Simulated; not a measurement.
The system is CuF.

```xyz
2
Lattice="2.4710 0.0000 0.0000 0.0000 2.4710 0.0000 0.0000 0.0000 3.4165" Properties=species:S:1:pos:R:3 pbc="T T T"
Cu    0.0000    0.0000    0.0000
F     1.2355    1.2355    1.7083
```

The cell was built by a generator and needn't be a form met in nature.

```yaml
Program: an electronic-structure code
Task: relaxation of cell and atoms
Functional: HSEsol
Potentials_or_basis: built-in PAW
Cutoff: "420 eV (not typed: the program's choice for these potentials)"
k_mesh: 6 × 6 × 4
Occupations: fermi-dirac, width 0.05 eV
Spin: no spin polarisation
```

At the start: volume 10.43 Å³/atom.

How do energy, volume and symmetry change on relaxing?

It ends after 13 steps and the volume is 10.00 Å³/atom (-4.1 %); space group Pm-3m (No. 221, to 0.05 Å).

Step by step:
```
step  energy change (eV)  largest force (eV/Å)  volume (Å³)
   1              0.0000                0.0000        20.86
   2             -0.1643                0.0000        20.41
   3             -0.2725                0.0000        19.94
   4             -0.3377                0.0000        19.78
   5             -0.3576                0.0000        19.87
   6             -0.3582                0.0000        19.76
   7             -0.3581                0.0000        19.78
   8             -0.3735                0.0000        19.78
   9             -0.3763                0.0000        19.91
  10             -0.3761                0.0000        19.99
  11             -0.3772                0.0000        19.99
  12             -0.3772                0.0000        20.00
  13             -0.3772                0.0000        20.00
```

Final structure:
```
CELL_PARAMETERS angstrom
2.71326 0.00000 0.00000
0.00000 2.71326 0.00000
0.00000 0.00000 2.71688
ATOMIC_POSITIONS crystal
Cu 0.00000 0.00000 0.00000
F 0.50000 0.50000 0.50000
```

Caveat: the k mesh is coarse (spacing up to 0.46 Å⁻¹), so the values aren't converged, least of all with exact exchange; the plane-wave basis is chosen anew once the cell has moved, so the energies of steps on either side of that aren't comparable; the pressure holds a Pulay correction of +0.6 GPa for the finite cutoff; the run has no spin polarisation; the PAW data sets come from PBE, with cores solved anew for the run's functional, which leaves a small shift of forces and pressure.

The HSEsol cell relaxation behind this (2 atoms in its input) took 2.4 min (wall time) on one NVIDIA H100 GPU, with 2 threads of AMD EPYC 7R13 (Zen 3). The host was shared, so the time is rough. The program was a development build.
